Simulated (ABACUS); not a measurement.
# NaLaMnMoO6 (P2_1) in ABACUS: a series of runs, part 2 of 2

ABACUS 3.10.1.

## Step 3: Single point, r2SCAN, collinear spin, ferromagnetic start

run_abacus.py reads:

```python
"""ABACUS run from a structure file: ASE reads it, the script writes STRU, KPT and INPUT."""
import re
import subprocess
from ase.io import read
from ase.units import Bohr

atoms = read("NaLaMnMoO6.xyz")
atoms = atoms[(-atoms.numbers).argsort(kind="stable")]  # ABACUS lists atoms element by element
pseudo = {'La': 'La_ONCV_PBE-1.2.upf', 'Mo': 'Mo_ONCV_PBE-1.2.upf', 'Mn': 'Mn_ONCV_PBE-1.2.upf', 'Na': 'Na_ONCV_PBE-1.2.upf', 'O': 'O_ONCV_PBE-1.2.upf'}
orbital = {'La': 'La_confined-atom_8au_3s2p2d1f.orb', 'Mo': 'Mo_confined-atom_7au_3s2p2d1f.orb', 'Mn': 'Mn_confined-atom_7au_3s2p2d1f.orb', 'Na': 'Na_confined-atom_9au_3s2p1d.orb', 'O': 'O_confined-atom_6au_2s2p1d.orb'}
magmoms = [0.0, 0.0, 1.0, 1.0, 4.0, 4.0, 0.0, 0.0, 0.0, 0.0, 0.0, 0.0, 0.0, 0.0, 0.0, 0.0, 0.0, 0.0, 0.0, 0.0]
kmesh = [2, 2, 2]
params = {
    'suffix': 'NaLaMnMoO6',
    'calculation': 'scf',
    'basis_type': 'lcao',
    'pseudo_dir': './',
    'orbital_dir': './',
    'symmetry': 1,
    'dft_functional': 'MGGA_X_R2SCAN+MGGA_C_R2SCAN',
    'ecutwfc': 111,
    'pseudo_rcut': 7,
    'nspin': 2,
    'nbands': 107,
    'ks_solver': 'genelpa',
    'smearing_method': 'fd',
    'smearing_sigma': 0.00367493,
    'scf_thr': 1e-07,
    'scf_nmax': 100,
    'mixing_type': 'broyden',
    'mixing_beta': 0.4,
    'cal_force': 1,
    'cal_stress': 1,
    'mixing_tau': 1,
    'out_mul': 1,
}

symbols = atoms.get_chemical_symbols()
elements = list(dict.fromkeys(symbols))
lines = ["ATOMIC_SPECIES"] + [f"{e} {atoms.get_masses()[symbols.index(e)]:.4f} {pseudo[e]}" for e in elements]
if orbital:
    lines += ["", "NUMERICAL_ORBITAL"] + [orbital[e] for e in elements]
lines += ["", "LATTICE_CONSTANT", f"{1 / Bohr:.10f}", "", "LATTICE_VECTORS"]
lines += [" ".join(f"{x:.10f}" for x in v) for v in atoms.cell]
lines += ["", "ATOMIC_POSITIONS", "Direct"]
for e in elements:
    lines += ["", e, "0.0", str(symbols.count(e))]
    for i, p in enumerate(atoms.get_scaled_positions(wrap=False)):
        if symbols[i] == e:
            mag = "" if magmoms is None else " mag " + " ".join(str(x) for x in (magmoms[i] if isinstance(magmoms[i], list) else [magmoms[i]]))
            lines.append(" ".join(f"{x:.10f}" for x in p) + " 1 1 1" + mag)
open("STRU", "w").write("\n".join(lines) + "\n")
open("KPT", "w").write("K_POINTS\n0\nGamma\n%d %d %d 0 0 0\n" % tuple(kmesh))
open("INPUT", "w").write("INPUT_PARAMETERS\n" + "".join(f"{k:<20s}{v}\n" for k, v in params.items()))

done = subprocess.run(['mpirun', '-np', '8', 'abacus'])
if done.returncode:
    raise SystemExit(done.returncode)
log = open("OUT.NaLaMnMoO6/running_scf.log").read()
print("final energy (eV):", re.findall(r"FINAL_ETOT_IS (\S+)", log))
```

NaLaMnMoO6.xyz reads:

```xyz
20
Lattice="5.5573500000 0.0000000000 0.0005300000 0.0000000000 5.5979400000 0.0000000000 -0.0629000000 0.0000000000 8.0246200000" Properties=species:S:1:pos:R:3 pbc="T T T"
Na     4.1370548920      2.8869696168      4.0066088312
Na     1.3573951080      0.0879996168      4.0185411688
La     1.3662121795      5.3682005424      8.0197007789
La     4.1282378205      2.5692305424      0.0054492211
Mn     1.3602820715      2.7296675028      2.0549957085
Mn     4.1341679285      5.5286375028      5.9701542915
Mo     4.1820384765      5.5792428804      2.1742700207
Mo     1.3124115235      2.7802728804      5.8508799793
O      3.7111822535      5.4764647020      3.9373156937
O      0.1716213930      4.5352830498      2.2249241718
O      5.1703245915      1.6183644540      2.2494747721
O      2.6448271115      1.1736641004      1.5989182265
O      3.0125137815      4.1180126022      1.6115519553
O      4.6099086980      0.1017705492      0.0318961772
O      1.7832677465      2.6774947020      4.0878343063
O      5.3228286070      1.7363130498      5.8002258282
O      0.3241254085      4.4173344540      5.7756752279
O      2.8496228885      3.9726341004      6.4262317735
O      2.4819362185      1.3190426022      6.4135980447
O      0.8845413020      2.9007405492      7.9932538228
```

Potentials or basis: SG15 ONCV 1.2 PBE, DZP LCAO (the cutoffs set its grid).

Command:

```bash
$ OMP_NUM_THREADS=1 python run_abacus.py > log
```

It took 4.6 min on 8 MPI ranks of AMD EPYC 7R43 (Zen 3), shared host; peak memory 2.7 GiB.

Results (log left out):

* Free energy: -18452.0015 eV
* Pressure: -1.0 GPa
* Largest force: 0.573 eV/Å
* Band gap on the k mesh: 0.78 eV, indirect (least direct gap 0.84 eV)
* Net moment: 10.00 μB per cell
* Absolute moment: 10.16 μB per cell
* Site moments: La -0.03; Mo +0.36; Mn +4.72; Na +0.00; O -0.03, -0.01, -0.02, +0.02 μB
* Mulliken charges: La +2.22; Mo +1.69; Mn +0.43; Na +0.91; O -0.75, -0.82, -0.84, -0.92, -0.91, -1.00 e

Forces in eV/Å, atoms in the order of the input:
```
La   0.035  0.082 -0.003
La  -0.035  0.082  0.003
Mo  -0.008  0.092 -0.057
Mo   0.008  0.092  0.057
Mn   0.065  0.131 -0.034
Mn  -0.065  0.131  0.034
Na   0.012  0.030  0.006
Na  -0.012  0.030 -0.006
O    0.037 -0.009 -0.545
O   -0.372  0.197  0.006
O   -0.431 -0.376 -0.042
O    0.396 -0.324  0.099
O    0.128  0.283  0.227
O   -0.108 -0.107  0.369
O   -0.037 -0.009  0.545
O    0.372  0.197 -0.006
O    0.431 -0.376  0.042
O   -0.396 -0.324 -0.099
O   -0.128  0.283 -0.227
O    0.108 -0.107 -0.369
```

Stress tensor (GPa, compression positive):
```
-0.77  0.00  0.03
 0.00 -1.16  0.00
 0.03  0.00 -0.97
```

Levels at points of the mesh, in eV from the valence-band top:
Spin up:
| k point | band 86 | band 87 | band 88 | band 89 | band 90 | band 91 | band 92 | band 93 | band 94 | band 95 |
| --- | --- | --- | --- | --- | --- | --- | --- | --- | --- | --- |
| (0.00, 0.00, 0.00) | -1.70 | -1.13 | -1.13 | -0.91 | -0.46 | 0.93 | 1.17 | 1.23 | 1.24 | 1.27 |
| (0.50, 0.00, 0.00) | -1.75 | -0.71 | -0.53 | -0.45 | -0.41 | 0.84 | 1.03 | 1.07 | 1.41 | 1.49 |
| (0.00, 0.50, 0.00) | -1.82 | -0.67 | -0.67 | -0.36 | -0.36 | 0.99 | 0.99 | 1.16 | 1.16 | 1.52 |
| (0.50, 0.50, 0.00) | -1.68 | -1.00 | -1.00 | -0.50 | -0.50 | 1.06 | 1.06 | 1.17 | 1.17 | 1.45 |
| (0.00, 0.00, 0.50) | -1.73 | -1.16 | -1.08 | -0.43 | -0.05 | 1.00 | 1.08 | 1.18 | 1.21 | 1.26 |
| (0.50, 0.00, 0.50) | -1.70 | -0.51 | -0.51 | -0.27 | 0.00 | 0.86 | 0.96 | 1.06 | 1.38 | 1.40 |
| (0.00, 0.50, 0.50) | -1.80 | -0.49 | -0.49 | -0.16 | -0.16 | 0.98 | 0.98 | 1.15 | 1.15 | 1.49 |
| (0.50, 0.50, 0.50) | -1.69 | -0.73 | -0.73 | -0.40 | -0.40 | 1.08 | 1.08 | 1.18 | 1.18 | 1.38 |
Spin down:
| k point | band 76 | band 77 | band 78 | band 79 | band 80 | band 81 | band 82 | band 83 | band 84 | band 85 |
| --- | --- | --- | --- | --- | --- | --- | --- | --- | --- | --- |
| (0.00, 0.00, 0.00) | -2.47 | -2.40 | -2.22 | -2.22 | -2.18 | 0.78 | 0.91 | 0.98 | 1.02 | 1.54 |
| (0.50, 0.00, 0.00) | -2.61 | -2.56 | -2.39 | -2.23 | -2.05 | 1.06 | 1.14 | 1.22 | 1.28 | 1.39 |
| (0.00, 0.50, 0.00) | -2.64 | -2.57 | -2.57 | -2.24 | -2.24 | 1.18 | 1.18 | 1.29 | 1.29 | 1.44 |
| (0.50, 0.50, 0.00) | -2.73 | -2.56 | -2.56 | -2.16 | -2.16 | 0.93 | 0.93 | 1.45 | 1.45 | 1.66 |
| (0.00, 0.00, 0.50) | -2.41 | -2.38 | -2.24 | -2.20 | -2.14 | 0.79 | 0.91 | 1.20 | 1.20 | 1.53 |
| (0.50, 0.00, 0.50) | -2.61 | -2.51 | -2.39 | -2.22 | -2.02 | 1.13 | 1.16 | 1.24 | 1.29 | 1.30 |
| (0.00, 0.50, 0.50) | -2.66 | -2.54 | -2.54 | -2.25 | -2.25 | 1.21 | 1.21 | 1.30 | 1.30 | 1.44 |
| (0.50, 0.50, 0.50) | -2.78 | -2.53 | -2.53 | -2.22 | -2.22 | 1.16 | 1.16 | 1.40 | 1.40 | 1.56 |

Caveat: the k mesh is coarse (spacing up to 0.57 Å⁻¹), so the values aren't converged; the atomic orbitals were generated for these runs and aren't a published set; Mulliken charges move with the basis; the potentials were made for another functional, which shifts forces and pressure; spin-orbit coupling is left out, which moves the levels of the heavy elements; the basis of atomic orbitals isn't converged, which shifts pressures, moduli and gaps; only a ferromagnetic start was run, and an antiferromagnetic order may lie lower in energy. A k mesh can miss the band edges.
